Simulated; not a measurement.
# ZnIr: the cost of one run

Program: an electronic-structure code. Level of theory: DFT PBE, scalar-relativistic, plane waves, PAW. These are calculated values, not measurements.

**1. The starting structure**

It takes space group P-6m2 (No. 187, hexagonal). Conventional cell: a = 2.777 Å, b = 2.777 Å, c = 4.164 Å, α = 90.00°, β = 90.00°, γ = 120.00°. Zn (site symmetry -6m2) is surrounded by 6 Ir at 2.63 Å and 6 Zn at 2.78 Å. Ir (site symmetry -6m2) is surrounded by 6 Zn at 2.63 Å and 6 Ir at 2.78 Å.

Coordinates:

```cif
data_structure
_symmetry_space_group_name_H-M 'P-6m2'
_symmetry_Int_Tables_number 187
_cell_length_a 2.7772
_cell_length_b 2.7772
_cell_length_c 4.1639
_cell_angle_alpha 90.000
_cell_angle_beta 90.000
_cell_angle_gamma 120.000
_cell_volume 27.81
loop_
_atom_site_label
_atom_site_type_symbol
_atom_site_symmetry_multiplicity
_atom_site_Wyckoff_symbol
_atom_site_fract_x
_atom_site_fract_y
_atom_site_fract_z
_atom_site_occupancy
Zn1 Zn 1 f 0.66667 0.33333 0.50000 1
Ir1 Ir 1 a 0.00000 0.00000 0.00000 1
```

The structure comes from the Materials Project (structure only).

**2. A single atom displaced**

What differs from the listed cell: atom 2 (Ir) moved by 0.09 Å.

input.yaml

```yaml
crystal:
  lattice:
    - [2.7771790596, 0.0, 0.0]
    - [-1.3885895298, 2.4051076165, 0.0]
    - [0.0, 0.0, 4.16386207]
  atoms:
    - { symbol: Zn, position: [0.66666667, 0.33333333, 0.5] }
    - { symbol: Ir, position: [-0.0034808596, -0.0329881289, -0.0053628097] }
basis:
  ecutwfc: 420
kpoints:
  mp_grid: { grid: [15, 15, 10] }
hamiltonian:
  xc: pbe
scf:
  occupations: { method: gaussian, width: 0.1 }
output:
  forces: true
  stress: true
  eigenvalues: true
```

**Question.** How long does this run take on 1 thread of an x86-64 CPU, shared host, and how much memory does it need?

About 27 s, with a peak of 0.91 GiB.
